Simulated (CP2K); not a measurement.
# CH7AlFNSi (SMILES FC[SiH2][NH][AlH2]): GFN1-xTB

What is the energy difference between two shapes of CH7AlFNSi at GFN1-xTB? 

Program for the calculation: CP2K 2026.2.

1 further run of the same task is left out (it didn't finish).

## (1) Starting point

CH7AlFNSi: 12 atoms, total charge 0, spin state singlet. As SMILES, `FC[SiH2][NH][AlH2]`. The shape comes from a force field and isn't a relaxed structure. This is one conformer, not always the lowest.

Bond lengths: F1–C2 1.343 Å, C2–Si3 1.844 Å, Si3–N4 1.757 Å, N4–Al5 1.874 Å, C2–H6 1.097 Å, C2–H7 1.123 Å, Si3–H8 1.477 Å, Si3–H9 1.502 Å, N4–H10 1.115 Å, Al5–H11 1.612 Å, Al5–H12 1.560 Å. Some angles: F1–C2–Si3 106.9°, C2–Si3–N4 113.0°, Si3–N4–Al5 111.9°, F1–C2–H6 110.7°, F1–C2–H7 110.1°, Si3–C2–H6 109.8°, Si3–C2–H7 108.9°, C2–Si3–H8 110.4°, C2–Si3–H9 108.6°, N4–Si3–H8 110.8°.

## (2) Energy and gradient at GFN1-xTB

File calc.inp:

```
&GLOBAL
    PROJECT_NAME calc
    RUN_TYPE ENERGY_FORCE
    PRINT_LEVEL MEDIUM
&END GLOBAL
&FORCE_EVAL
    METHOD Quickstep
    &DFT
        &QS
            METHOD XTB
            EPS_DEFAULT 1.0E-10
            &XTB
                GFN_TYPE TBLITE
                &TBLITE
                    METHOD GFN1
                &END TBLITE
                CHECK_ATOMIC_CHARGES F
            &END XTB
        &END QS
        ! no periodic images
        &POISSON
            PERIODIC NONE
            POISSON_SOLVER ANALYTIC
        &END POISSON
        ! SCF settings
        &SCF
            SCF_GUESS ATOMIC
            EPS_SCF 1.0E-07
            MAX_SCF 150
            ADDED_MOS 2
            &DIAGONALIZATION
                ALGORITHM STANDARD
            &END DIAGONALIZATION
            &MIXING
                METHOD DIRECT_P_MIXING
                ALPHA 0.4
            &END MIXING
            &SMEAR ON
                METHOD FERMI_DIRAC
                ELECTRONIC_TEMPERATURE [K] 300
            &END SMEAR
        &END SCF
        &PRINT
            &MOMENTS
                PERIODIC F
                REFERENCE COM
                MAX_MOMENT 1
            &END MOMENTS
            &MO ON
                ENERGIES T
                OCCUPATION_NUMBERS T
                NDIGITS 6
                &EACH
                    QS_SCF 0
                &END EACH
                ADD_LAST NUMERIC
            &END MO
            &HIRSHFELD OFF
            &END HIRSHFELD
        &END PRINT
    &END DFT
    ! atoms, cell and kinds
    &SUBSYS
        ! box in angstrom
        &CELL
            ABC 20.6 21.3 20
            PERIODIC NONE
        &END CELL
        &COORD
            F      8.859500    13.324900     9.995650
            C      8.939800    12.554800    11.092650
            Si    10.286200    11.330900    10.791650
            N     10.001100    10.333800     9.373950
            Al    11.349200     9.054800     9.135450
            H      7.993000    12.029000    11.267950
            H      9.210400    13.181400    11.984250
            H     10.496700    10.493000    11.989050
            H     11.578700    12.075800    10.613150
            H      9.071900     9.777400     9.638850
            H     12.607000     9.097500    10.143150
            H     11.281800     7.975100     8.010950
        &END COORD
    &END SUBSYS
    ! extra output
    &PRINT
        &FORCES ON
        &END FORCES
    &END PRINT
&END FORCE_EVAL
```

On the command line:

```bash
$ OMP_NUM_THREADS=1 cp2k.psmp -i calc.inp > calc.out 2>&1
```

What it wrote:

```text
CP2K| version string:                                       CP2K version 2026.2
 CP2K| Input file name                                                  calc.inp

 GLOBAL| Basis set file name                                           BASIS_SET
 GLOBAL| Potential file name                                           POTENTIAL
 GLOBAL| Coordinate file name                                      __STD_INPUT__
 GLOBAL| Method name                                                        CP2K
 GLOBAL| Project name                                                       calc
 GLOBAL| Run type                                                   ENERGY_FORCE
 GLOBAL| FFT library                                                       FFTW3
 GLOBAL| Diagonalization library                                       ScaLAPACK
 GLOBAL| Global print level                                               MEDIUM
 GLOBAL| Total number of message passing processes                             1
 GLOBAL| Number of threads for this process                                    1
 GLOBAL| CPU model name                                                  UNKNOWN

 CELL| Volume [angstrom^3]:                                          8775.600000
 CELL| Vector a [angstrom]:      20.600     0.000     0.000   |a| =    20.600000
 CELL| Vector b [angstrom]:       0.000    21.300     0.000   |b| =    21.300000
 CELL| Vector c [angstrom]:       0.000     0.000    20.000   |c| =    20.000000
 CELL| Angle (b,c), alpha [degree]:                                    90.000000
 CELL| Angle (a,c), beta  [degree]:                                    90.000000
 CELL| Angle (a,b), gamma [degree]:                                    90.000000
 CELL| Numerically orthorhombic:                                             YES
 CELL| Periodicity                                                          NONE

 GENERATE|  Preliminary Number of Bonds generated:                             0
 GENERATE|  Achieved consistency in connectivity generation.

                  #####   #####        #     #   #     #       #
                 #     # #     #      #    ##### #     #   # #####  ####
                 #     # #           #       #   ###   #       #   #    #
                 #     #  #####     #        #   #  #  #   #   #   ######
                 #   # #       #   #         #   #   # #   #   #   #
                 #    #  #     #  #          #   #  #  # # #   #    #   #
                  #### #  #####  #           #   ###   ##  #   #     ###

                                   GFN1-xTB
                                 Version 0.0

 xTB| Parameter file                                             xTB1_parameters
 xTB| Basis expansion STO-NG                                                   6
 xTB| Basis expansion STO-NG for Hydrogen                                      4
 xTB| Repulsive pair potential accuracy                               0.1000E-09
 xTB| Repulsive enhancement factor                                      0.000000
 xTB| Halogen interaction potential                                            T
 xTB| Halogen interaction potential cutoff radius                         20.000
 xTB| Nonbonded interactions                                                   F
 xTB| vdW potential type:                                              DFTD3(BJ)
 xTB| D3 Dispersion: Parameter                                         dftd3.dat
 xTB| Huckel constants ks kp kd                        1.850     2.250     2.000
 xTB| Huckel constants ksp k2sh                                  2.080     2.850
 xTB| Mataga-Nishimoto exponent                                            2.000
 xTB| Repulsion potential exponent                                         1.500
 xTB| Coordination number scaling kcn(s) kcn(p) kc     0.006    -0.003    -0.005
 xTB| Electronegativity scaling                                           -0.007
 xTB| Halogen potential scaling kxr kx2                          1.300     0.440
 xTB| SCC mixer:                                                       AUTO
 xTB| tblite accuracy:                                                 1.000E+00
 xTB| tblite SCC mixer damping:                                            0.400
 xTB| tblite SCC mixer iterations:                                           250
 xTB| tblite SCC mixer memory:                                               250
 xTB| tblite SCC mixer solver:                                         GVD
 xTB| tblite SCC mixer omega0:                                         1.000E-02
 xTB| tblite SCC mixer min weight:                                     1.000E+00
 xTB| tblite SCC mixer max weight:                                     1.000E+05
 xTB| tblite SCC mixer weight factor:                                  1.000E-02

 ATOMIC KIND INFORMATION

  1. Atomic kind: F                                     Number of atoms:       1

     Orbital Basis Set                                                 F _STO-6G

       Number of orbital shell sets:                                           2
       Number of orbital shells:                                               2
       Number of primitive Cartesian functions:                               12
       Number of Cartesian basis functions:                                    4
       Number of spherical basis functions:                                    4
       Norm type:                                                              3

     AE Potential information for                                       Fluorine
       Gaussian exponent of the core charge distribution:               3.858025
       Electronic configuration (s p d ...):                       2   5   0   0

[... 128 lines left out ...]
 PW_GRID|   Bounds   3             -9       8                Points:          18
 PW_GRID| Volume element (a.u.^3)   9.139         Volume (a.u.^3)     59220.6850
 PW_GRID| Grid span                                                    FULLSPACE

 POISSON| Solver                                                        ANALYTIC
 POISSON| Periodicity                                                       NONE

 Extrapolation method: initial_guess

 Number of electrons:                                                         30
 Number of occupied orbitals:                                                 15
 Number of molecular orbitals:                                                44

 Number of orbital functions:                                                 44
 Number of independent orbital functions:                                     44

 SCF WAVEFUNCTION OPTIMIZATION

  Step     Update method      Time    Convergence         Total energy    Change
  ------------------------------------------------------------------------------
     1 TBLite/Diag 0.40E+00    0.0     0.87522079       -16.5346266555 -1.65E+01
     2 TBLite/Diag 0.40E+00    0.0     0.91779110       -17.2302366588 -6.96E-01
     3 TBLite/Diag 0.40E+00    0.0     0.20975517       -17.3668178905 -1.37E-01
     4 TBLite/Diag 0.40E+00    0.0     0.07548114       -17.3762363079 -9.42E-03
     5 TBLite/Diag 0.40E+00    0.0     0.01166658       -17.3762988262 -6.25E-05
     6 TBLite/Diag 0.40E+00    0.0     0.00564333       -17.3763627877 -6.40E-05
     7 TBLite/Diag 0.40E+00    0.0     0.00109039       -17.3763640330 -1.25E-06
     8 TBLite/Diag 0.40E+00    0.0     0.00036837       -17.3763643272 -2.94E-07
     9 TBLite/Diag 0.40E+00    0.0     0.00005414       -17.3763643241  3.11E-09
    10 TBLite/Diag 0.40E+00    0.0     0.00006619       -17.3763643306 -6.53E-09
    11 TBLite/Diag 0.40E+00    0.0     0.00001201       -17.3763643309 -2.35E-10
    12 TBLite/Diag 0.40E+00    0.0     0.00000094       -17.3763643309 -2.15E-12
    13 TBLite/Diag 0.40E+00    0.0     0.00000050       -17.3763643309 -5.36E-13
    14 TBLite/Diag 0.40E+00    0.0     0.00000003       -17.3763643309 -1.42E-14

  *** SCF run converged in    14 steps ***

  Core Hamiltonian energy:                                    -17.51676067402584
  Repulsive potential energy:                                   0.10054902140357
  Electrostatic energy:                                         0.04377728481823
  Self-consistent dispersion energy:                            0.00000000000000
  Non-self consistent dispersion energy:                       -0.00392996305313
  Correction for halogen bonding:                               0.00000000000000
  Electronic entropic energy:                                  -0.00000000000000
  Fermi energy:                                                -0.26311006852406

  Total energy:                                               -17.37636433085717
  Total energy (extrapolated to T->0):                        -17.37636433085717

 MULLIKEN POPULATION ANALYSIS

  # Atom   Element   Kind        Atomic population                    Net charge
       1     F          1                 7.267691                     -0.267691
       2     C          2                 3.880179                      0.119821
       3     Si         3                 3.688777                      0.311223
[... 8 lines of this table left out ...]
      12     H          6                 1.110668                     -0.110668
 # Total charge                          30.000000                      0.000000

 TB_DIPOLE| Dipole type                                             non-periodic
 TB_DIPOLE| Ref. Point [Bohr]      19.11443713      20.92688886      19.01817561
 TB_DIPOLE| Moment [a.u.]          -0.03115389      -0.88754343       0.60973471
 TB_DIPOLE| Moment [Debye]         -0.07918527      -2.25591017       1.54979091
 TB_DIPOLE| Derivative [a.u.]       0.00000000       0.00000000       0.00000000

 MO| EIGENVALUES AND OCCUPATION NUMBERS
 MO|
 MO|  Index      Eigenvalue [a.u.]        Eigenvalue [eV]             Occupation
 MO|      1              -0.833725             -22.686817               2.000000
 MO|      2              -0.717969             -19.536918               2.000000
 MO|      3              -0.634626             -17.269054               2.000000
[... 40 lines of this table left out ...]
 MO|     44               1.400191              38.101127               0.000000
 MO| Sum:                                                              30.000000
 MO| E(Fermi):           -0.263110 a.u.         -7.159589 eV
 MO| Band gap:            0.175303 a.u.          4.770236 eV

 ENERGY| Total FORCE_EVAL ( QS ) energy [hartree]            -17.376364330857168

 FORCES| Atomic forces [hartree/bohr]
 FORCES|   Atom     x               y               z               |f|
 FORCES|      1 -6.94348663E-03  2.13948331E-02 -2.33211043E-02   3.24009999E-02
 FORCES|      2  4.88315315E-03 -1.30722976E-02  3.74474671E-02   3.99630196E-02
 FORCES|      3  3.68087905E-02 -1.93789714E-02 -1.32230565E-02   4.36495224E-02
[... 9 lines of this table left out ...]
 FORCES| Sum    -6.02816408E-17  5.68121938E-17  3.59955121E-17
 FORCES| Total atomic force                                       9.03170996E-17

 MEMORY| Estimated peak process memory [MiB]                                 144

 -------------------------------------------------------------------------------
 ----                             MULTIGRID INFO                            ----
 -------------------------------------------------------------------------------
 total grid count     :          6320              cutoff [a.u.]            1.00

 -------------------------------------------------------------------------------
 -                                                                             -
 -                                T I M I N G                                  -
 -                                                                             -
 -------------------------------------------------------------------------------
 SUBROUTINE                       CALLS  ASD         SELF TIME        TOTAL TIME
                                MAXIMUM       AVERAGE  MAXIMUM  AVERAGE  MAXIMUM
 CP2K                                 1  1.0    0.003    0.003    0.064    0.064
 qs_forces                            1  2.0    0.000    0.000    0.050    0.050
 qs_energies                          1  3.0    0.000    0.000    0.041    0.041
 scf_env_do_scf                       1  4.0    0.000    0.000    0.035    0.035
 scf_env_do_scf_inner_loop           14  5.0    0.002    0.002    0.034    0.034
 qs_scf_new_mos                      14  6.0    0.000    0.000    0.028    0.028
 cp_dbcsr_plus_fm_fm_t               16  7.9    0.000    0.000    0.015    0.015
 calculate_dm_sparse                 15  7.0    0.000    0.000    0.014    0.014
 dbcsr_multiply_generic              16  8.9    0.001    0.001    0.011    0.011
 qs_init_subsys                       1  2.0    0.002    0.002    0.009    0.009
 eigensolver                         15  7.0    0.001    0.001    0.007    0.007
 rebuild_ks_matrix                   15  6.8    0.000    0.000    0.007    0.007
 build_tblite_ks_matrix              15  7.8    0.006    0.006    0.007    0.007
 build_tblite_matrices                2  4.0    0.004    0.004    0.006    0.006
 copy_dbcsr_to_fm                    29  7.4    0.000    0.000    0.006    0.006
 -------------------------------------------------------------------------------

 -------------------------------------------------------------------------------
```

Wall time 0.44 s (1 thread of Arm Neoverse N1, shared host); peak memory 0.14 GiB.

[end of part 1 of 2]
